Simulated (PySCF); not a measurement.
# C₃H₂BBrF₂: core binding energies at several levels of theory, part 3 of 4

PySCF 2.14.0. Atoms count from 0. The steps go on from the part before.

### Step 7. X-ray photoelectron lines: HF, X2C

The job: settings as JSON, then the geometry in Å.

```
{"job": {"kind": "xps", "xc": "HF"}, "charge": 0, "multiplicity": 1}
B      2.295637     0.627864    -0.267181
C      0.857405     0.183599    -0.367417
C     -0.308020    -0.172761    -0.443393
C     -1.701168    -0.586391    -0.531323
F     -2.119926    -0.666253    -1.793512
F     -1.909840    -1.771578     0.040914
Br    -2.779122     0.753420     0.400337
H      2.971402     0.254086     0.658351
H      2.755252     1.353897    -1.112200
```

Level: delta-SCF UKS HF, pcX-2 on the ionised atom, pcseg-1 elsewhere, spin-free X2C.

The program printed:

```text
ground state, core basis on atom 0 (B), 152 functions
  cycle   1  E = -2935.02284059  |g| = 9.39e-01
  cycle   2  E = -2935.15080874  |g| = 6.98e-01
  cycle   3  E = -2935.24987485  |g| = 1.05e-01
  cycle   4  E = -2935.25321645  |g| = 5.23e-02
  cycle   5  E = -2935.25408295  |g| = 8.82e-03
  cycle   6  E = -2935.25412833  |g| = 3.72e-03
  cycle   7  E = -2935.25413960  |g| = 1.55e-03
  cycle   8  E = -2935.25414255  |g| = 7.72e-04
  cycle   9  E = -2935.25414376  |g| = 3.42e-04
  E(ground) = -2935.25414376 Eh
hole in B 1s of atom 0
  cycle   1  E = -2927.60145793  |g| = 1.14e+00
  cycle   2  E = -2927.69836875  |g| = 7.27e-01
  cycle   3  E = -2927.96352529  |g| = 2.49e-01
  cycle   4  E = -2927.99884039  |g| = 7.08e-02
  cycle   5  E = -2928.00241818  |g| = 2.59e-02
  cycle   6  E = -2928.00391249  |g| = 1.68e-02
  cycle   7  E = -2928.00493989  |g| = 1.42e-02
  cycle   8  E = -2928.00586072  |g| = 1.40e-02
  cycle   9  E = -2928.00618588  |g| = 1.42e-02
  cycle  10  E = -2928.00321231  |g| = 1.31e-02
[... 30 cycles left out ...]
  cycle  41  E = -2928.00006171  |g| = 9.87e-03
  cycle  42  E = -2928.00058237  |g| = 7.00e-03
  cycle  43  E = -2928.00063698  |g| = 6.47e-03
  cycle  44  E = -2928.00056117  |g| = 6.22e-03
  cycle  45  E = -2928.00052932  |g| = 6.20e-03
  cycle  46  E = -2928.00051677  |g| = 6.17e-03
  cycle  47  E = -2928.00051263  |g| = 6.13e-03
  cycle  48  E = -2928.00046497  |g| = 6.22e-03
  cycle  49  E = -2928.00053650  |g| = 5.71e-03
  cycle  50  E = -2928.00149837  |g| = 1.15e-02
hole again with damping 0.5
  cycle   1  E = -2927.60145793  |g| = 1.14e+00
  cycle   2  E = -2927.69836875  |g| = 7.27e-01
  cycle   3  E = -2927.99185895  |g| = 1.16e-01
  cycle   4  E = -2927.99950053  |g| = 4.90e-02
  cycle   5  E = -2928.00130787  |g| = 3.36e-02
  cycle   6  E = -2928.00319377  |g| = 1.92e-02
  cycle   7  E = -2928.00440216  |g| = 1.54e-02
  cycle   8  E = -2928.00529894  |g| = 1.38e-02
  cycle   9  E = -2928.00595433  |g| = 1.39e-02
  cycle  10  E = -2928.00581896  |g| = 1.39e-02
[... 60 cycles left out ...]
  cycle  71  E = -2928.00002752  |g| = 9.14e-03
  cycle  72  E = -2928.00061171  |g| = 5.68e-03
  cycle  73  E = -2928.00060189  |g| = 5.55e-03
  cycle  74  E = -2928.00058918  |g| = 5.49e-03
  cycle  75  E = -2928.00058366  |g| = 5.49e-03
  cycle  76  E = -2928.00054059  |g| = 5.39e-03
  cycle  77  E = -2928.00051149  |g| = 5.16e-03
  cycle  78  E = -2928.00051542  |g| = 5.20e-03
  cycle  79  E = -2928.00057785  |g| = 5.34e-03
  cycle  80  E = -2928.00058519  |g| = 4.25e-03
hole again, all orbitals by overlap
  cycle   1  E = -2927.60145793  |g| = 1.14e+00
  cycle   2  E = -2927.69836875  |g| = 7.27e-01
  cycle   3  E = -2927.99185895  |g| = 1.16e-01
  cycle   4  E = -2927.99950053  |g| = 4.90e-02
  cycle   5  E = -2928.00130787  |g| = 3.36e-02
  cycle   6  E = -2928.00319377  |g| = 1.92e-02
  cycle   7  E = -2928.00440216  |g| = 1.54e-02
  cycle   8  E = -2928.00529894  |g| = 1.38e-02
  cycle   9  E = -2928.00595433  |g| = 1.39e-02
  cycle  10  E = -2928.00581896  |g| = 1.39e-02
[... 60 cycles left out ...]
  cycle  71  E = -2928.00002752  |g| = 9.14e-03
  cycle  72  E = -2928.00061171  |g| = 5.68e-03
  cycle  73  E = -2928.00060189  |g| = 5.55e-03
  cycle  74  E = -2928.00058918  |g| = 5.49e-03
  cycle  75  E = -2928.00058366  |g| = 5.49e-03
  cycle  76  E = -2928.00054059  |g| = 5.39e-03
  cycle  77  E = -2928.00051149  |g| = 5.16e-03
  cycle  78  E = -2928.00051542  |g| = 5.20e-03
  cycle  79  E = -2928.00057785  |g| = 5.34e-03
  cycle  80  E = -2928.00058519  |g| = 4.25e-03
  E(ion) = -2928.00058519 Eh   <S^2> = 0.9674   hole on atom = 1.000   binding energy = 197.379 eV
ground state, core basis on atom 1 (C), 152 functions
  cycle   1  E = -2935.26719091  |g| = 3.13e-02
  cycle   2  E = -2935.26732976  |g| = 4.65e-03
  cycle   3  E = -2935.26733699  |g| = 2.68e-03
  cycle   4  E = -2935.26733873  |g| = 7.00e-04
  cycle   5  E = -2935.26733894  |g| = 3.00e-04
  E(ground) = -2935.26733894 Eh
hole in C 1s of atom 1
  cycle   1  E = -2923.99556641  |g| = 1.49e+00
  cycle   2  E = -2924.22779279  |g| = 9.69e-01
  cycle   3  E = -2924.53932097  |g| = 2.25e-01
  cycle   4  E = -2924.56052379  |g| = 6.62e-02
  cycle   5  E = -2924.56342905  |g| = 2.82e-02
  cycle   6  E = -2924.56507108  |g| = 2.56e-02
  cycle   7  E = -2924.56741030  |g| = 2.40e-02
  cycle   8  E = -2924.57209235  |g| = 2.05e-02
  cycle   9  E = -2924.57573984  |g| = 2.03e-02
  cycle  10  E = -2924.57633543  |g| = 7.87e-03
  cycle  11  E = -2924.57667091  |g| = 2.47e-03
  cycle  12  E = -2924.57668750  |g| = 8.37e-04
  cycle  13  E = -2924.57668701  |g| = 1.07e-03
  cycle  14  E = -2924.57669052  |g| = 6.13e-04
  cycle  15  E = -2924.57669195  |g| = 1.43e-04
  E(ion) = -2924.57669195 Eh   <S^2> = 1.2451   hole on atom = 1.000   binding energy = 290.907 eV
ground state, core basis on atom 2 (C), 152 functions
  cycle   1  E = -2935.26959727  |g| = 2.97e-02
  cycle   2  E = -2935.26969760  |g| = 1.16e-02
  cycle   3  E = -2935.26972166  |g| = 6.83e-03
  cycle   4  E = -2935.26973258  |g| = 4.69e-04
  E(ground) = -2935.26973258 Eh
hole in C 1s of atom 2
  cycle   1  E = -2923.97815432  |g| = 1.50e+00
  cycle   2  E = -2924.17971633  |g| = 1.02e+00
  cycle   3  E = -2924.52520265  |g| = 2.30e-01
  cycle   4  E = -2924.54779907  |g| = 6.19e-02
  cycle   5  E = -2924.55046732  |g| = 2.87e-02
  cycle   6  E = -2924.55239948  |g| = 2.63e-02
  cycle   7  E = -2924.55499456  |g| = 2.46e-02
  cycle   8  E = -2924.56061746  |g| = 2.00e-02
  cycle   9  E = -2924.56362938  |g| = 1.33e-02
  cycle  10  E = -2924.56379703  |g| = 6.88e-03
  cycle  11  E = -2924.56402770  |g| = 1.23e-03
  cycle  12  E = -2924.56402715  |g| = 1.33e-03
  cycle  13  E = -2924.56403663  |g| = 6.57e-04
  cycle  14  E = -2924.56404155  |g| = 7.61e-04
  cycle  15  E = -2924.56403916  |g| = 7.61e-04
  cycle  16  E = -2924.56403297  |g| = 5.65e-04
  cycle  17  E = -2924.56403181  |g| = 5.12e-04
  cycle  18  E = -2924.56403216  |g| = 1.63e-04
  E(ion) = -2924.56403216 Eh   <S^2> = 1.2465   hole on atom = 1.000   binding energy = 291.317 eV
ground state, core basis on atom 3 (C), 152 functions
  cycle   1  E = -2935.27989948  |g| = 4.45e-02
  cycle   2  E = -2935.28018185  |g| = 1.32e-02
  cycle   3  E = -2935.28021150  |g| = 6.18e-03
  cycle   4  E = -2935.28021958  |g| = 1.39e-03
  cycle   5  E = -2935.28022011  |g| = 4.77e-04
  E(ground) = -2935.28022011 Eh
hole in C 1s of atom 3
  cycle   1  E = -2923.75298121  |g| = 1.49e+00
  cycle   2  E = -2923.89999079  |g| = 1.11e+00
  cycle   3  E = -2924.29654406  |g| = 2.17e-01
  cycle   4  E = -2924.31657416  |g| = 6.91e-02
  cycle   5  E = -2924.32383595  |g| = 5.74e-02
  cycle   6  E = -2924.37154124  |g| = 3.43e-01
  cycle   7  E = -2924.33660194  |g| = 1.04e-01
  cycle   8  E = -2924.32360602  |g| = 3.42e-02
  cycle   9  E = -2924.36566957  |g| = 3.11e-01
  cycle  10  E = -2924.34226096  |g| = 1.60e-01
[... 26 cycles left out ...]
  cycle  37  E = -2924.32572741  |g| = 2.35e-02
  cycle  38  E = -2924.32493241  |g| = 1.83e-02
  cycle  39  E = -2924.32409483  |g| = 8.58e-03
  cycle  40  E = -2924.32390128  |g| = 3.85e-03
  cycle  41  E = -2924.32387214  |g| = 2.47e-03
  cycle  42  E = -2924.32384988  |g| = 3.49e-04
  cycle  43  E = -2924.32385041  |g| = 7.14e-04
  cycle  44  E = -2924.32385043  |g| = 7.41e-04
  cycle  45  E = -2924.32384984  |g| = 5.88e-04
  cycle  46  E = -2924.32384975  |g| = 4.12e-04
  E(ion) = -2924.32384975 Eh   <S^2> = 1.0303   hole on atom = 1.000   binding energy = 298.138 eV
ground state, core basis on atom 4 (F), 152 functions
  cycle   1  E = -2935.31794655  |g| = 4.11e-02
  cycle   2  E = -2935.31806537  |g| = 1.03e-02
  cycle   3  E = -2935.31807935  |g| = 5.84e-03
  cycle   4  E = -2935.31808488  |g| = 9.60e-04
  cycle   5  E = -2935.31808526  |g| = 6.10e-04
  cycle   6  E = -2935.31808540  |g| = 1.40e-04
  E(ground) = -2935.31808540 Eh
hole in F 1s of atom 4
  cycle   1  E = -2908.93634357  |g| = 2.56e+00
  cycle   2  E = -2909.59062007  |g| = 1.19e+00
  cycle   3  E = -2909.83245738  |g| = 1.06e-01
  cycle   4  E = -2909.83539206  |g| = 5.29e-02
  cycle   5  E = -2909.83658062  |g| = 1.42e-02
  cycle   6  E = -2909.83675052  |g| = 5.82e-03
  cycle   7  E = -2909.83677933  |g| = 2.41e-03
  cycle   8  E = -2909.83678649  |g| = 1.07e-03
  cycle   9  E = -2909.83678995  |g| = 7.22e-04
  cycle  10  E = -2909.83679203  |g| = 5.66e-04
  cycle  11  E = -2909.83679394  |g| = 4.58e-04
  E(ion) = -2909.83679394 Eh   <S^2> = 0.7624   hole on atom = 1.000   binding energy = 693.381 eV
```

Run time: 92 s. Hardware: 1 thread of AMD EPYC 7R43, shared host; peak memory 0.63 GiB.

Why it failed: The run did not converge. Numbers from the part that failed are no properties of the molecule.

### Step 8. Core-electron binding energies: SCAN, X2C

The job, as its differences from that of step 7:

```diff
@@ -1,2 +1,2 @@
-{"job": {"kind": "xps", "xc": "HF"}, "charge": 0, "multiplicity": 1}
+{"job": {"kind": "xps", "basis": "pcX-1"}, "charge": 0, "multiplicity": 1}
 B      2.295637     0.627864    -0.267181
```

Method: delta-SCF UKS SCAN, pcX-1 on the ionised atom, pcseg-1 elsewhere, spin-free X2C.

The program printed:

```text
ground state, core basis on atom 0 (B), 131 functions
  cycle   1  E = -2938.51502801  |g| = 7.64e-01
  cycle   2  E = -2938.08530106  |g| = 1.61e+00
  cycle   3  E = -2938.59696013  |g| = 3.59e-01
  cycle   4  E = -2938.63235719  |g| = 9.20e-02
  cycle   5  E = -2938.63456568  |g| = 2.50e-02
  cycle   6  E = -2938.63473322  |g| = 7.79e-03
  cycle   7  E = -2938.63474883  |g| = 1.36e-03
  cycle   8  E = -2938.63475143  |g| = 3.79e-04
  E(ground) = -2938.77903382 Eh
hole in B 1s of atom 0
  cycle   1  E = -2930.98705884  |g| = 1.15e+00
  cycle   2  E = -2928.72594661  |g| = 1.93e+00
  cycle   3  E = -2930.90940643  |g| = 7.98e-01
  cycle   4  E = -2931.27994749  |g| = 4.79e-01
  cycle   5  E = -2930.88296496  |g| = 7.23e-01
  cycle   6  E = -2931.39688735  |g| = 1.09e-01
  cycle   7  E = -2931.40738931  |g| = 7.40e-02
  cycle   8  E = -2931.40881510  |g| = 6.36e-02
  cycle   9  E = -2931.41037996  |g| = 5.41e-02
  cycle  10  E = -2931.41326682  |g| = 2.64e-02
  cycle  11  E = -2931.41401415  |g| = 9.86e-03
  cycle  12  E = -2931.41405868  |g| = 6.96e-03
  cycle  13  E = -2931.41409270  |g| = 1.88e-03
  cycle  14  E = -2931.41410367  |g| = 1.23e-03
  cycle  15  E = -2931.41410691  |g| = 7.66e-04
  cycle  16  E = -2931.41410811  |g| = 2.61e-04
  E(ion) = -2931.55786990 Eh   <S^2> = 1.1878   hole on atom = 1.000   binding energy = 196.498 eV
ground state, core basis on atom 1 (C), 131 functions
  cycle   1  E = -2938.63845009  |g| = 3.57e-02
  cycle   2  E = -2938.63709255  |g| = 7.98e-02
  cycle   3  E = -2938.63862054  |g| = 1.87e-02
  cycle   4  E = -2938.63871763  |g| = 5.11e-03
  cycle   5  E = -2938.63872532  |g| = 1.64e-03
  cycle   6  E = -2938.63872551  |g| = 3.23e-04
  E(ground) = -2938.78239209 Eh
hole in C 1s of atom 1
  cycle   1  E = -2927.35898278  |g| = 1.50e+00
  cycle   2  E = -2922.75064703  |g| = 2.67e+00
  cycle   3  E = -2927.35616821  |g| = 9.11e-01
  cycle   4  E = -2927.66477164  |g| = 7.30e-01
  cycle   5  E = -2927.87126717  |g| = 3.52e-01
  cycle   6  E = -2927.93045053  |g| = 1.17e-01
  cycle   7  E = -2927.93576904  |g| = 3.98e-02
  cycle   8  E = -2927.93658738  |g| = 1.09e-02
  cycle   9  E = -2927.93676085  |g| = 8.90e-03
  cycle  10  E = -2927.93687550  |g| = 5.57e-03
  cycle  11  E = -2927.93700225  |g| = 2.97e-03
  cycle  12  E = -2927.93703480  |g| = 1.24e-03
  cycle  13  E = -2927.93703482  |g| = 1.07e-03
  cycle  14  E = -2927.93703556  |g| = 5.26e-04
  cycle  15  E = -2927.93703731  |g| = 2.34e-04
  E(ion) = -2928.07949990 Eh   <S^2> = 0.8457   hole on atom = 1.000   binding energy = 291.241 eV
ground state, core basis on atom 2 (C), 131 functions
  cycle   1  E = -2938.63773979  |g| = 6.43e-02
  cycle   2  E = -2938.62971524  |g| = 1.83e-01
  cycle   3  E = -2938.63861986  |g| = 1.65e-02
  cycle   4  E = -2938.63869344  |g| = 5.58e-03
  cycle   5  E = -2938.63870480  |g| = 1.80e-03
  cycle   6  E = -2938.63870461  |g| = 2.81e-04
  E(ground) = -2938.78256852 Eh
hole in C 1s of atom 2
  cycle   1  E = -2927.33832622  |g| = 1.51e+00
  cycle   2  E = -2924.43853126  |g| = 2.53e+00
  cycle   3  E = -2927.55629388  |g| = 7.02e-01
  cycle   4  E = -2927.46352883  |g| = 8.39e-01
  cycle   5  E = -2927.89034619  |g| = 1.94e-01
  cycle   6  E = -2927.91244094  |g| = 1.27e-01
  cycle   7  E = -2927.91852128  |g| = 3.23e-02
  cycle   8  E = -2927.91937045  |g| = 1.09e-02
  cycle   9  E = -2927.91961388  |g| = 7.56e-03
  cycle  10  E = -2927.91976954  |g| = 6.73e-03
  cycle  11  E = -2927.91988108  |g| = 3.48e-03
  cycle  12  E = -2927.91990361  |g| = 1.44e-03
  cycle  13  E = -2927.91990574  |g| = 6.85e-04
  cycle  14  E = -2927.91990696  |g| = 3.02e-04
  E(ion) = -2928.06263035 Eh   <S^2> = 0.8650   hole on atom = 1.000   binding energy = 291.704 eV
ground state, core basis on atom 3 (C), 131 functions
  cycle   1  E = -2938.63601691  |g| = 4.62e-02
  cycle   2  E = -2938.63382451  |g| = 9.94e-02
  cycle   3  E = -2938.63628486  |g| = 2.75e-02
  cycle   4  E = -2938.63647697  |g| = 6.53e-03
  cycle   5  E = -2938.63648526  |g| = 1.91e-03
  cycle   6  E = -2938.63648863  |g| = 4.49e-04
  E(ground) = -2938.77859953 Eh
hole in C 1s of atom 3
  cycle   1  E = -2927.12873760  |g| = 1.51e+00
  cycle   2  E = -2918.01306012  |g| = 3.87e+00
  cycle   3  E = -2924.76135343  |g| = 1.83e+00
  cycle   4  E = -2927.44613709  |g| = 6.54e-01
  cycle   5  E = -2927.60555030  |g| = 3.83e-01
  cycle   6  E = -2927.68363543  |g| = 1.44e-01
  cycle   7  E = -2927.68914923  |g| = 1.06e-01
  cycle   8  E = -2927.69483332  |g| = 2.30e-02
  cycle   9  E = -2927.69517023  |g| = 5.99e-03
  cycle  10  E = -2927.69519286  |g| = 3.30e-03
  cycle  11  E = -2927.69520166  |g| = 1.71e-03
  cycle  12  E = -2927.69520583  |g| = 1.55e-03
  cycle  13  E = -2927.69521051  |g| = 8.51e-04
  cycle  14  E = -2927.69521051  |g| = 4.98e-04
  E(ion) = -2927.83653611 Eh   <S^2> = 0.7802   hole on atom = 1.000   binding energy = 297.749 eV
ground state, core basis on atom 4 (F), 131 functions
  cycle   1  E = -2938.63535089  |g| = 4.03e-02
  cycle   2  E = -2938.63498103  |g| = 5.00e-02
  cycle   3  E = -2938.63542152  |g| = 2.15e-02
  cycle   4  E = -2938.63545442  |g| = 1.70e-02
  cycle   5  E = -2938.63553575  |g| = 1.52e-03
  cycle   6  E = -2938.63553555  |g| = 2.95e-04
  E(ground) = -2938.77998646 Eh
hole in F 1s of atom 4
  cycle   1  E = -2912.22869987  |g| = 2.57e+00
  cycle   2  E = -2910.90423913  |g| = 2.58e+00
  cycle   3  E = -2912.19977203  |g| = 1.20e+00
  cycle   4  E = -2912.74200916  |g| = 8.38e-01
  cycle   5  E = -2913.08873163  |g| = 2.42e-01
  cycle   6  E = -2913.11028842  |g| = 1.22e-01
  cycle   7  E = -2913.11814212  |g| = 3.31e-02
  cycle   8  E = -2913.11882661  |g| = 7.56e-03
  cycle   9  E = -2913.11884738  |g| = 4.13e-03
  cycle  10  E = -2913.11885672  |g| = 1.13e-03
  cycle  11  E = -2913.11885614  |g| = 5.59e-04
  cycle  12  E = -2913.11885729  |g| = 2.63e-04
  E(ion) = -2913.26886454 Eh   <S^2> = 0.7574   hole on atom = 1.000   binding energy = 694.193 eV
```

It took 20 s on 1 thread of AMD EPYC 7R43, shared host; peak memory 0.46 GiB.

The holes in one table. −ε is the ground-state orbital energy:

| hole | stands for | environment | ΔSCF (eV) | −ε (eV) | ⟨S²⟩ |
| --- | --- | --- | --- | --- | --- |
| B1s on B0 | B0 | boron bonded to C, 2 H | 196.50 (doubtful) | 181.2 | 1.188 |
| C1s on C1 | C1 | alkyne carbon | 291.24 | 274.6 | 0.846 |
| C1s on C2 | C2 | alkyne carbon | 291.70 (doubtful) | 275.1 | 0.865 |
| C1s on C3 | C3 | propargylic fully substituted sp3 carbon bonded to Br and 2 F | 297.75 | 280.8 | 0.780 |
| F1s on F4 | F4, F5 | fluorine of a CF2 group | 694.19 | 668.1 | 0.757 |

Each hole run stands for the others of its class of like atoms.

Doubtful: the ion did not converge, its hole moved, or its ⟨S²⟩ is well above 0.75. Rows just under that mark are hardly safer.

(Continued in part 4 of 4.)
